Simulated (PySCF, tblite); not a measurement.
# C₅H₁₁FGeN₂: geometry, infrared bands and NMR shifts

Aim: predict the infrared bands and NMR shifts of C₅H₁₁FGeN₂ (`[H]/N=C1\CCCN[C@H]1[GeH2][F]`).

Computed with tblite 0.8.0 and PySCF 2.14.0, with density-fitted response routines of our own, on a single molecule in the gas phase. Atoms count from 0, in the outputs and in this text.

## 1. The starting structure

20 atoms, charge 0, multiplicity 1; geometry from: force field or distance geometry start.

Bonds of the start (Å): N0–C1 1.27, C1–C2 1.53, C2–C3 1.52, C3–C4 1.54, C4–N5 1.48, N5–C6 1.47, C6–Ge7 1.97, Ge7–F8 1.76, C6–C1 1.51, N0–H9 1.03, C2–H10 1.11, C2–H11 1.10, C3–H12 1.09, C3–H13 1.12, C4–H14 1.10, C4–H15 1.12, N5–H16 1.04, C6–H17 1.11, Ge7–H18 1.55, Ge7–H19 1.55.

## 2. Geometry optimisation with GFN2-xTB

Job settings and geometry (Å):

```
{"job": {"kind": "relax", "xc": "GFN2-xTB", "basis": "xTB"}, "charge": 0, "multiplicity": 1}
N     -0.538700     2.411800    -0.616100
C     -0.125600     1.228500    -0.390300
C      1.250600     0.997700     0.230800
C      1.857700    -0.286000    -0.310800
C      0.857400    -1.450000    -0.204400
N     -0.344600    -1.151000    -1.012700
C     -1.056600     0.055400    -0.551200
Ge    -2.030900    -0.263800     1.126800
F     -3.067500    -1.678000     0.940400
H      0.038600     3.243000    -0.449300
H      1.132700     0.938300     1.330400
H      1.918100     1.844500    -0.008700
H      2.158500    -0.151900    -1.352600
H      2.770300    -0.540500     0.287200
H      1.337300    -2.356500    -0.612400
H      0.589500    -1.647600     0.860900
H     -0.984400    -1.968900    -0.955400
H     -1.816400     0.305300    -1.318600
H     -2.908300     0.976100     1.448600
H     -1.043000    -0.495800     2.299800
```

The run is started by

```
OMP_NUM_THREADS=1 python probes_run.py task.json out
```

The driver reads the jobs from task.json and runs them one after another.

The log of the run:

```text
step      E/eV     max force
  0    -784.40279    1.649
  1    -784.53279    1.060
  2    -784.61935    0.959
  3    -784.66253    0.640
  4    -784.70800    0.596
  5    -784.74566    0.525
  6    -784.76489    0.314
  7    -784.77791    0.309
  8    -784.78862    0.284
  9    -784.79939    0.294
 10    -784.80701    0.202
 11    -784.81221    0.153
 12    -784.81605    0.143
 13    -784.81945    0.138
 14    -784.82226    0.157
 15    -784.82459    0.150
 16    -784.82665    0.107
 17    -784.82840    0.095
 18    -784.82974    0.075
 19    -784.83073    0.085
 20    -784.83150    0.064
 21    -784.83213    0.068
 22    -784.83266    0.057
 23    -784.83317    0.073
 24    -784.83373    0.083
 25    -784.83433    0.066
 26    -784.83486    0.048
 27    -784.83527    0.043
 28    -784.83563    0.051
 29    -784.83596    0.045
 30    -784.83624    0.036
 31    -784.83646    0.035
 32    -784.83664    0.037
 33    -784.83681    0.040
 34    -784.83696    0.034
 35    -784.83708    0.034
 36    -784.83720    0.031
 37    -784.83732    0.034
 38    -784.83744    0.031
 39    -784.83753    0.023
 40    -784.83761    0.022
 41    -784.83769    0.030
 42    -784.83780    0.037
 43    -784.83793    0.034
 44    -784.83805    0.028
 45    -784.83814    0.025
 46    -784.83824    0.034
 47    -784.83838    0.055
 48    -784.83859    0.068
 49    -784.83884    0.060
 50    -784.83906    0.029
 51    -784.83922    0.027
 52    -784.83934    0.030
 53    -784.83946    0.037
 54    -784.83957    0.026
 55    -784.83965    0.020
 56    -784.83970    0.016
 57    -784.83974    0.018
 58    -784.83978    0.017
 59    -784.83983    0.024
 60    -784.83988    0.021
 61    -784.83994    0.024
 62    -784.84001    0.026
 63    -784.84009    0.021
 64    -784.84018    0.025
 65    -784.84027    0.024
 66    -784.84037    0.027
 67    -784.84046    0.024
 68    -784.84055    0.022
 69    -784.84063    0.018
 70    -784.84069    0.018
 71    -784.84074    0.017
 72    -784.84078    0.015
 73    -784.84082    0.015
 74    -784.84087    0.018
 75    -784.84092    0.020
 76    -784.84098    0.019
 77    -784.84103    0.016
 78    -784.84107    0.014
 79    -784.84112    0.017
 80    -784.84117    0.020
 81    -784.84124    0.021
 82    -784.84132    0.020
 83    -784.84138    0.021
 84    -784.84143    0.019
 85    -784.84149    0.023
 86    -784.84158    0.025
 87    -784.84169    0.034
 88    -784.84179    0.030
 89    -784.84187    0.018
 90    -784.84192    0.017
 91    -784.84197    0.018
 92    -784.84203    0.026
 93    -784.84210    0.025
 94    -784.84216    0.015
 95    -784.84219    0.011
 96    -784.84221    0.015
 97    -784.84223    0.010
 98    -784.84224    0.009
```

Relaxation path: (not every step is listed)

```csv
step,energy from step 0 (eV),largest force (eV/Å)
0,0.0000,1.6493
1,-0.1300,1.0598
2,-0.2166,0.9588
3,-0.2597,0.6400
4,-0.3052,0.5963
5,-0.3429,0.5251
6,-0.3621,0.3145
7,-0.3751,0.3086
8,-0.3858,0.2843
16,-0.4239,0.1068
24,-0.4309,0.0826
32,-0.4339,0.0367
40,-0.4348,0.0222
48,-0.4358,0.0681
56,-0.4369,0.0157
64,-0.4374,0.0249
72,-0.4380,0.0151
80,-0.4384,0.0197
88,-0.4390,0.0295
93,-0.4393,0.0247
94,-0.4394,0.0146
95,-0.4394,0.0114
96,-0.4394,0.0154
97,-0.4394,0.0101
98,-0.4394,0.0093
```

Close pairs (by a distance rule), those that changed most:

```csv
bond,before (Å),after (Å),change (Å)
C6–Ge7,1.966,2.070,+0.104
N5–C6,1.475,1.423,-0.052
Ge7–H18,1.553,1.510,-0.043
C4–N5,1.479,1.445,-0.034
C3–H13,1.120,1.091,-0.029
N5–H16,1.040,1.016,-0.024
Ge7–H19,1.551,1.529,-0.022
C1–C2,1.527,1.506,-0.021
```

The end geometry stands in the next job.

## 3. Vibrational analysis with GFN2-xTB

Job settings and geometry (Å):

```
{"job": {"kind": "ir", "xc": "GFN2-xTB", "basis": "xTB"}, "charge": 0, "multiplicity": 1}
N     -0.599029     2.377571    -0.545795
C     -0.083506     1.239897    -0.360011
C      1.290995     0.964956     0.191763
C      1.879672    -0.329699    -0.359753
C      0.859463    -1.454304    -0.225743
N     -0.288007    -1.112555    -1.035412
C     -0.961072     0.058375    -0.586054
Ge    -2.011517    -0.106245     1.190322
F     -2.767438    -1.706104     1.047387
H      0.007907     3.165313    -0.326525
H      1.182983     0.876781     1.280633
H      1.950665     1.813266    -0.008210
H      2.115896    -0.204028    -1.417777
H      2.796854    -0.583260     0.174165
H      1.275976    -2.393743    -0.594394
H      0.583764    -1.585180     0.840757
H     -0.938841    -1.889169    -1.107094
H     -1.739655     0.332024    -1.304937
H     -3.215137     0.794977     1.330472
H     -1.345120    -0.248195     2.558634
```

The log of the run:

```text
mode    cm-1     km/mol
  1      21.4      4.79
  2      55.3      3.54
  3      82.4      2.95
  4     118.9      0.11
  5     151.7      6.88
  6     229.3      0.70
  7     323.9     12.01
  8     348.4      8.39
  9     385.6     19.41
 10     428.0     14.25
 11     433.8     81.15
 12     460.2     81.39
 13     476.1      4.81
 14     538.8     32.85
 15     601.1    118.24
 16     623.9    124.40
 17     650.0     42.78
 18     759.1    488.73
 19     800.6     27.23
 20     823.8     36.97
 21     842.9     51.16
 22     903.5     33.59
 23     925.4      2.46
 24     979.2     54.92
 25     984.0     11.60
 26    1058.5      5.08
 27    1091.1     40.70
 28    1100.6     12.70
 29    1126.1     18.00
 30    1151.0     15.66
 31    1177.2     25.89
 32    1202.9      6.82
 33    1235.6      0.96
 34    1273.5     23.17
 35    1309.1     78.28
 36    1322.9     64.23
 37    1333.3      4.89
 38    1353.4     22.32
 39    1381.7     11.28
 40    1450.7      3.68
 41    1465.7      1.57
 42    1475.7      2.48
 43    1706.6    173.00
 44    1759.2    352.03
 45    1919.0    522.58
 46    2754.2     90.89
 47    2906.0     27.14
 48    2920.5     22.26
 49    2968.9     31.72
 50    2981.8     25.45
 51    2986.5     59.88
 52    2999.0     38.67
 53    3330.6     21.77
 54    3347.7      1.88
```

Hardware: 1 thread of Arm Neoverse N1, shared host.

Which atoms move in the most intense modes:

```csv
cm⁻¹,km/mol,atoms
460,81.4,"F8 47 %, Ge7 16 %"
601,118.2,"H19 29 %, C6 21 %, C1 16 %"
624,124.4,"C1 22 %, H19 20 %, H18 15 %"
759,488.7,"H18 30 %, H19 28 %, H16 13 %"
1707,173.0,"C1 61 %, N0 35 %"
1759,352.0,H19 89 %
1919,522.6,H18 90 %
2754,90.9,H15 93 %
```

## 4. NMR shieldings: PBE0/pcSseg-1

Settings changed since step 3:

```diff
@@ -1,2 +1,2 @@
-{"job": {"kind": "ir", "xc": "GFN2-xTB", "basis": "xTB"}, "charge": 0, "multiplicity": 1}
+{"job": {"kind": "nmr", "xc": "PBE0", "basis": "pcSseg-1"}, "charge": 0, "multiplicity": 1}
 N     -0.599029     2.377571    -0.545795
```

Level: GIAO PBE0/pcSseg-1 NMR shielding, non-relativistic, gas phase.

The log of the run:

```text
coarse grid: 76048 points
cycle   1  E = -2482.3751081188  dE =  4.732e-01  |g| = 1.139e+00  |ddm| = 4.185e+00
cycle   2  E = -2482.1306803954  dE =  2.444e-01  |g| = 1.646e+00  |ddm| = 2.039e+00
cycle   3  E = -2482.5204827493  dE = -3.898e-01  |g| = 2.472e-01  |ddm| = 1.406e+00
cycle   4  E = -2482.5298248717  dE = -9.342e-03  |g| = 8.438e-02  |ddm| = 2.200e-01
cycle   5  E = -2482.5308541979  dE = -1.029e-03  |g| = 2.843e-02  |ddm| = 9.358e-02
cycle   6  E = -2482.5310203702  dE = -1.662e-04  |g| = 8.148e-03  |ddm| = 3.252e-02
cycle   7  E = -2482.5310331688  dE = -1.280e-05  |g| = 1.593e-03  |ddm| = 8.108e-03
cycle   8  E = -2482.5310336752  dE = -5.064e-07  |g| = 6.326e-04  |ddm| = 2.203e-03
final grid: 161760 points
cycle   9  E = -2482.5310361709  dE = -2.000e-08  |g| = 9.212e-04  |ddm| = 2.879e-03
cycle  10  E = -2482.5310358790  dE =  2.919e-07  |g| = 1.478e-03  |ddm| = 2.390e-03
cycle  11  E = -2482.5310363572  dE = -4.782e-07  |g| = 1.526e-04  |ddm| = 1.450e-03
cycle  12  E = -2482.5310363621  dE = -4.926e-09  |g| = 2.259e-05  |ddm| = 1.503e-04
cycle  13  E = -2482.5310363622  dE = -9.732e-11  |g| = 9.103e-06  |ddm| = 3.150e-05
converged SCF energy = -2482.5310363622

GIAO shielding tensors (ppm)
atom      isotropic    diamagn.    paramagn.     s11        s22        s33       span
  0 N      -68.977     317.948    -386.925   -369.354    -43.588    206.009    575.363
  1 C        8.729     252.493    -243.765   -107.921     -4.427    138.534    246.454
  2 C      147.396     249.568    -102.173    131.664    149.184    161.339     29.675
  3 C      158.523     246.370     -87.847    147.005    158.680    169.885     22.880
  4 C      139.122     247.267    -108.146    121.464    142.361    153.539     32.075
  5 N      212.011     319.626    -107.615    194.777    200.046    241.211     46.434
  6 C      115.473     246.964    -131.491     88.486    124.634    133.300     44.814
  7 Ge    1341.624    2754.389   -1412.764   1241.214   1249.467   1534.192    292.978
  8 F      421.790     475.893     -54.103    378.140    419.276    467.953     89.813
  9 H       21.788      32.096     -10.307     14.017     24.821     26.527     12.510
 10 H       29.253      30.756      -1.502     26.607     28.105     33.048      6.442
 11 H       29.509      30.633      -1.123     25.017     28.654     34.857      9.840
 12 H       29.898      29.492       0.406     25.846     27.708     36.140     10.293
 13 H       29.947      28.987       0.960     25.167     27.647     37.027     11.860
 14 H       28.542      29.089      -0.547     24.041     26.757     34.828     10.787
 15 H       28.745      30.823      -2.078     24.460     28.792     32.983      8.523
 16 H       29.396      32.526      -3.130     21.474     27.785     38.929     17.455
 17 H       26.637      30.939      -4.301     22.157     26.852     30.903      8.746
 18 H       26.296      27.925      -1.628     19.409     22.212     37.267     17.857
 19 H       25.533      27.912      -2.379     19.693     21.474     35.433     15.740
```

Run time: 1.8 min. Hardware: 1 thread of Arm Neoverse N1, shared host; peak memory 1 GiB.

The references, computed at this level on geometries of the same kind, shield at (ppm): ¹H TMS 31.72, ¹³C TMS 186.9, ¹⁹F CFCl3 170.9, ¹⁵N NH3 267.7, ⁷³Ge GeMe4 1331. Their shielding less the atom's gives the shift. The references are single molecules in the gas phase, so shifts against H2O, NH3, PH3, H3PO4 or CFCl3 are not on the usual liquid scales and can be off by tens of ppm.

```csv
atoms,environment,σ (ppm),δ (ppm)
C1,C=N carbon,8.7,178.2
C6,sp3 CH bonded to Ge and N,115.5,71.5
C4,sp3 CH2 bonded to N,139.1,47.8
C2,sp3 CH2 in a ring,147.4,39.5
C3,sp3 CH2 in a ring,158.5,28.4
H9,hydrogen on an imine nitrogen,21.79,9.93
H19,"hydrogen on a germanium bonded to C, F",25.53,6.18
H18,"hydrogen on a germanium bonded to C, F",26.30,5.42
H17,hydrogen on an sp3 CH bonded to Ge and N,26.64,5.08
H14,hydrogen on an sp3 CH2 bonded to N,28.54,3.17
H15,hydrogen on an sp3 CH2 bonded to N,28.75,2.97
H10,hydrogen on an sp3 CH2 in a ring,29.25,2.46
H16,hydrogen on an amine nitrogen,29.40,2.32
H11,hydrogen on an sp3 CH2 in a ring,29.51,2.21
H12,hydrogen on an sp3 CH2 in a ring,29.90,1.82
H13,hydrogen on an sp3 CH2 in a ring,29.95,1.77
N0,imine nitrogen,-69.0,336.7
N5,amine nitrogen,212.0,55.7
Ge7,"germanium bonded to C, F, 2 H",1342,-11
F8,fluorine bonded to Ge,421.8,-250.8
```

The run also stored atomic charges by several schemes (e):

```csv
atoms,Mulliken,IAO,Hirshfeld,ESP fit
N0,-0.33,-0.47,-0.24,-0.84
C1,-0.03,0.18,0.09,0.53
C2,-0.17,-0.30,-0.07,-0.05
C3,-0.18,-0.26,-0.07,-0.05
C4,-0.07,-0.15,-0.02,0.02
N5,-0.42,-0.39,-0.15,-0.68
C6,-0.22,-0.22,-0.05,-0.07
Ge7,0.70,0.84,0.41,0.46
F8,-0.52,-0.56,-0.28,-0.36
```

Mayer bond orders: N0–C1 2.07, C1–C2 0.98, C2–C3 1.03, C3–C4 1.03, C4–N5 1.00, N5–C6 1.00, C6–Ge7 0.82, Ge7–F8 0.76, C6–C1 0.93.

Ring of atoms C1, C2, C3, C4, N5, C6: NICS(0) -0.8, NICS(1) -1.6, NICS(1)zz 1.1 ppm (means of both faces).

## 5. Summary of results

```
                                 quantity                                                                 value
strongest single infrared mode (GFN2-xTB)                                                 1919 cm⁻¹, 523 km/mol
             zero-point energy (GFN2-xTB)                                                         95.8 kcal/mol
   ¹³C shifts against TMS (PBE0/pcSseg-1)                                     178.2, 71.5, 47.8, 39.5, 28.4 ppm
    ¹H shifts against TMS (PBE0/pcSseg-1)  9.93, 6.18, 5.42, 5.08, 3.17, 2.97, 2.46, 2.32, 2.21, 1.82, 1.77 ppm
   ¹⁵N shifts against NH3 (PBE0/pcSseg-1)                                                       336.7, 55.7 ppm
⁷³Ge shifts against GeMe4 (PBE0/pcSseg-1)                                                               -11 ppm
 ¹⁹F shifts against CFCl3 (PBE0/pcSseg-1)                                                            -250.8 ppm
```

**Reading.** Over 98 steps the energy fell by 0.439 eV; of the close pairs, C6–Ge7 changed most, 1.966 to 2.070 Å. All 54 modes are real, so the xTB geometry is a minimum. The strongest single mode, at 1919 cm⁻¹, moves mainly H18. Unscaled tight-binding wavenumbers are off by several per cent, some by more. Its intensities can rank the bands wrongly. At PBE0/pcSseg-1: The widest tensor belongs to N0: span 575 ppm, with a paramagnetic part of -387 ppm. Spin-orbit coupling is left out, which matters for shieldings and couplings at and beside the heavy atoms.
